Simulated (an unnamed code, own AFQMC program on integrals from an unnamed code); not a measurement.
# ZrO (triplet): quantum Monte Carlo beside coupled cluster as a fragment species, def2-TZVP, part 2 of 2

unnamed code, Gaussian basis, and an in-house AFQMC program on its integrals; all values are calculated; def2-TZVP, frozen cores. The steps go on from the part before.

## Step 12: Phaseless AFQMC, CISD trial on UHF

It reads the integrals that the CCSD(T) run on this determinant wrote.

Run with:

```console
$ afqmc ham --method phaseless --trial cisd --walkers 3800 --populations 20 --least-time 60 --time-step 0.005 --steps-per-block 50 --equilibration-blocks 40 --max-blocks 4000 --target-error 0.00019 --factor-cut 1e-05 --start spin_pure --seed 3378 --release-times 0.24,0.6,1.2,2,3,4.2 --release-step 0.04 --release-every 3 --taylor-order 6
```

The program printed:

```text
orbitals 66  electrons 6 4  factors 504 of 570
reference energy -121.41328849 Eh
CCSD correlation -0.30934687 Eh in 15 cycles, weight of the determinant in the CISD state 0.8868
energy of the start -121.721535 Eh
 block  time / (1/Eh)  mean weight  energy / Eh
     1     0.250  1.0000  -121.723126
     2     0.500  1.0003  -121.728988
     3     0.750  0.9999  -121.732161
     4     1.000  0.9996  -121.733892
     5     1.250  1.0004  -121.738395
     6     1.500  1.0000  -121.738298
     7     1.750  0.9999  -121.738880
     8     2.000  1.0003  -121.742512
     9     2.250  1.0002  -121.741396
    10     2.500  1.0003  -121.741157
    11     2.750  1.0001  -121.743219
    16     4.000  0.9997  -121.744716
    21     5.250  1.0001  -121.742784
    26     6.500  1.0007  -121.742529
    31     7.750  0.9996  -121.741335
    36     9.000  0.9998  -121.741309
    41    10.250  0.9997  -121.739615
    46    11.500  0.9995  -121.742724
    51    12.750  0.9997  -121.742280
    56    14.000  0.9999  -121.743263
    61    15.250  1.0002  -121.744754
    66    16.500  0.9996  -121.741656
    71    17.750  1.0000  -121.740519
    76    19.000  0.9995  -121.742302
    81    20.250  1.0000  -121.744550
    86    21.500  0.9998  -121.742085
    91    22.750  1.0001  -121.742648
    96    24.000  1.0002  -121.741541
   101    25.250  1.0002  -121.745054
   106    26.500  1.0002  -121.743345
   111    27.750  1.0000  -121.742466
   116    29.000  1.0001  -121.740759
   121    30.250  1.0001  -121.742276
   126    31.500  1.0001  -121.742493
   131    32.750  1.0001  -121.742171
   136    34.000  1.0000  -121.743000
   141    35.250  0.9996  -121.742105
   146    36.500  1.0001  -121.743516
   151    37.750  1.0002  -121.741108
   156    39.000  0.9998  -121.740514
   161    40.250  1.0004  -121.741073
   166    41.500  0.9998  -121.739536
   171    42.750  1.0001  -121.742890
   176    44.000  1.0004  -121.741414
   181    45.250  1.0007  -121.741340
   186    46.500  0.9996  -121.742266
   191    47.750  1.0002  -121.741573
   196    49.000  0.9999  -121.741953
   201    50.250  1.0001  -121.741122
   206    51.500  1.0000  -121.741395
   211    52.750  0.9995  -121.740573
   216    54.000  1.0001  -121.740073
   221    55.250  1.0001  -121.745102
   226    56.500  1.0002  -121.741860
error from the spread of 20 populations
released: time / (1/Eh)  energy / Eh  error  mean overlap
  0.24  -121.742069  0.000168  0.9966
  0.60  -121.742220  0.000148  0.9937
  1.20  -121.742580  0.000261  0.9872
  2.00  -121.742359  0.000319  0.9758
  3.00  -121.742195  0.000254  0.9696
  4.20  -121.742663  0.000615  0.9653
energy -121.741946 +/- 0.000195 Eh
```

Energy -3312.7671 ± 0.0053 eV. Caveats: constraint bias not in the error.

## Step 13: Phaseless AFQMC, single-determinant trial on UHF

It reads the integrals that the CCSD(T) run on this determinant wrote.

Run with:

```console
$ afqmc ham --method phaseless --trial hf --walkers 3800 --populations 20 --least-time 40 --time-step 0.005 --steps-per-block 20 --equilibration-blocks 160 --max-blocks 4000 --target-error 0.0009500000000000001 --factor-cut 1e-05 --start spin_pure --seed 3868 --taylor-order 6
```

The program printed:

```text
orbitals 66  electrons 6 4  factors 504 of 570
reference energy -121.41328849 Eh
CCSD correlation -0.30934687 Eh in 15 cycles, weight of the determinant in the CISD state 0.8868
energy of the start -121.414131 Eh
 block  time / (1/Eh)  mean weight  energy / Eh
     1     0.100  1.0021  -121.524223
     2     0.200  1.0030  -121.582294
     3     0.300  1.0025  -121.619306
     4     0.400  1.0019  -121.648306
     5     0.500  1.0017  -121.665325
     6     0.600  1.0011  -121.676758
     7     0.700  1.0015  -121.688535
     8     0.800  1.0010  -121.696929
     9     0.900  1.0007  -121.700072
    10     1.000  1.0008  -121.706375
    13     1.300  1.0001  -121.711137
    25     2.500  1.0004  -121.744517
    37     3.700  1.0004  -121.739252
    49     4.900  1.0005  -121.743109
    61     6.100  1.0002  -121.745132
    73     7.300  1.0001  -121.750715
    85     8.500  1.0000  -121.743491
    97     9.700  1.0005  -121.748835
   109    10.900  1.0000  -121.742118
   121    12.100  1.0009  -121.748995
   133    13.300  1.0001  -121.747832
   145    14.500  1.0002  -121.761185
   157    15.700  0.9994  -121.753576
   169    16.900  1.0001  -121.739451
   181    18.100  1.0002  -121.738175
   193    19.300  0.9998  -121.744305
   205    20.500  1.0002  -121.752157
   217    21.700  0.9999  -121.750892
   229    22.900  1.0001  -121.748742
   241    24.100  0.9997  -121.749451
   253    25.300  1.0004  -121.759021
   265    26.500  0.9992  -121.736695
   277    27.700  1.0000  -121.752837
   289    28.900  0.9998  -121.751004
   301    30.100  1.0005  -121.746612
   313    31.300  1.0000  -121.743629
   325    32.500  0.9998  -121.744678
   337    33.700  1.0000  -121.746052
   349    34.900  1.0002  -121.733859
   361    36.100  0.9996  -121.741173
   373    37.300  1.0001  -121.745643
   385    38.500  1.0003  -121.743406
   397    39.700  0.9998  -121.748928
   409    40.900  0.9996  -121.748456
   421    42.100  1.0000  -121.747825
   433    43.300  1.0000  -121.745729
   445    44.500  1.0002  -121.747296
   457    45.700  1.0000  -121.755651
   469    46.900  1.0000  -121.754975
   481    48.100  1.0005  -121.749215
error from the spread of 20 populations
energy -121.747493 +/- 0.001289 Eh
```

Hardware: 1 × NVIDIA H100 80GB HBM3 with 2 threads of AMD EPYC 7R13 (Zen 3), shared host.

Energy -3312.9181 ± 0.0351 eV. Caveats: constraint bias not in the error.

## Step 14: Free-projection AFQMC, CISD trial on UHF

It reads the integrals that the CCSD(T) run on this determinant wrote.

Run with:

```console
$ afqmc ham --method free --trial cisd --walkers 3800 --time-step 0.03 --max-blocks 4000 --target-error 0.00038 --factor-cut 1e-05 --seed 1452 --times 0,0.21,0.42,0.81,1.2,1.8,2.4,3 --taylor-order 8
```

The program printed:

```text
orbitals 66  electrons 6 4  factors 504 of 570
reference energy -121.41328849 Eh
CCSD correlation -0.30934687 Eh in 15 cycles, weight of the determinant in the CISD state 0.8868
repeat  energy at the last time / Eh  error
    10  -121.742743  0.000611
    20  -121.742999  0.000434
    30  -121.742780  0.000381
time / (1/Eh)  energy / Eh  error  mean overlap
  0.00  -121.722591  0.000066  1.1278
  0.21  -121.733156  0.000127  1.1261
  0.42  -121.736692  0.000114  1.1261
  0.81  -121.739221  0.000124  1.1306
  1.20  -121.740508  0.000168  1.1331
  1.80  -121.741443  0.000133  1.1367
  2.40  -121.741948  0.000214  1.1411
  3.00  -121.742696  0.000377  1.1419
energy -121.742696 +/- 0.000377 Eh
```

Energy -3312.7875 ± 0.0103 eV. The run doesn't count as converged. Caveats: remainder of the start not in the error; start not forgotten.

## Step 15: AFQMC on the ladder

On the UHF determinant, counted from CCSDT(Q) (a yardstick, not exact):

```tsv
level	energy (eV)	from CCSDT(Q) (kcal/mol)	statistical error (kcal/mol)
HF	-3303.8239	+206.96	
MP2	-3312.7114	+2.01	
CCSD	-3312.2416	+12.85	
CCSD(T)	-3312.7743	+0.56	
CCSDT(Q)	-3312.7987	0.00	
Phaseless AFQMC, CISD trial, step 0.005, 3800 walkers	-3312.7671	+0.73	0.12
Phaseless AFQMC, single-determinant trial, step 0.005, 3800 walkers	-3312.9181	-2.75	0.81
```

The functionals' totals stand on their own zeros and serve differences with other points: PBE -3325.897 eV; r2SCAN -3327.174 eV; PBE0 -3324.899 eV; B3LYP -3327.863 eV; wB97M-V -3324.375 eV; B2PLYP -3322.014 eV.

## Step 16: Outcome

This closing draws on all 2 parts.

```
                                                      quantity                  value
                                  CCSD(T) on UHF from CCSDT(Q)         +0.56 kcal/mol
              Phaseless AFQMC, CISD trial on UHF from CCSDT(Q)  +0.73 ± 0.12 kcal/mol
Phaseless AFQMC, single-determinant trial on UHF from CCSDT(Q)  -2.75 ± 0.81 kcal/mol
```

On UHF the phaseless walk with the CISD trial lies +0.73 kcal/mol from CCSDT(Q), 6 times its error bar. A single-determinant trial moves the result by -3.48 kcal/mol. Error bars are statistical and leave out the constraint, the time step and what remains of the start. Zr carries a core potential, and spin-orbit coupling is left out.
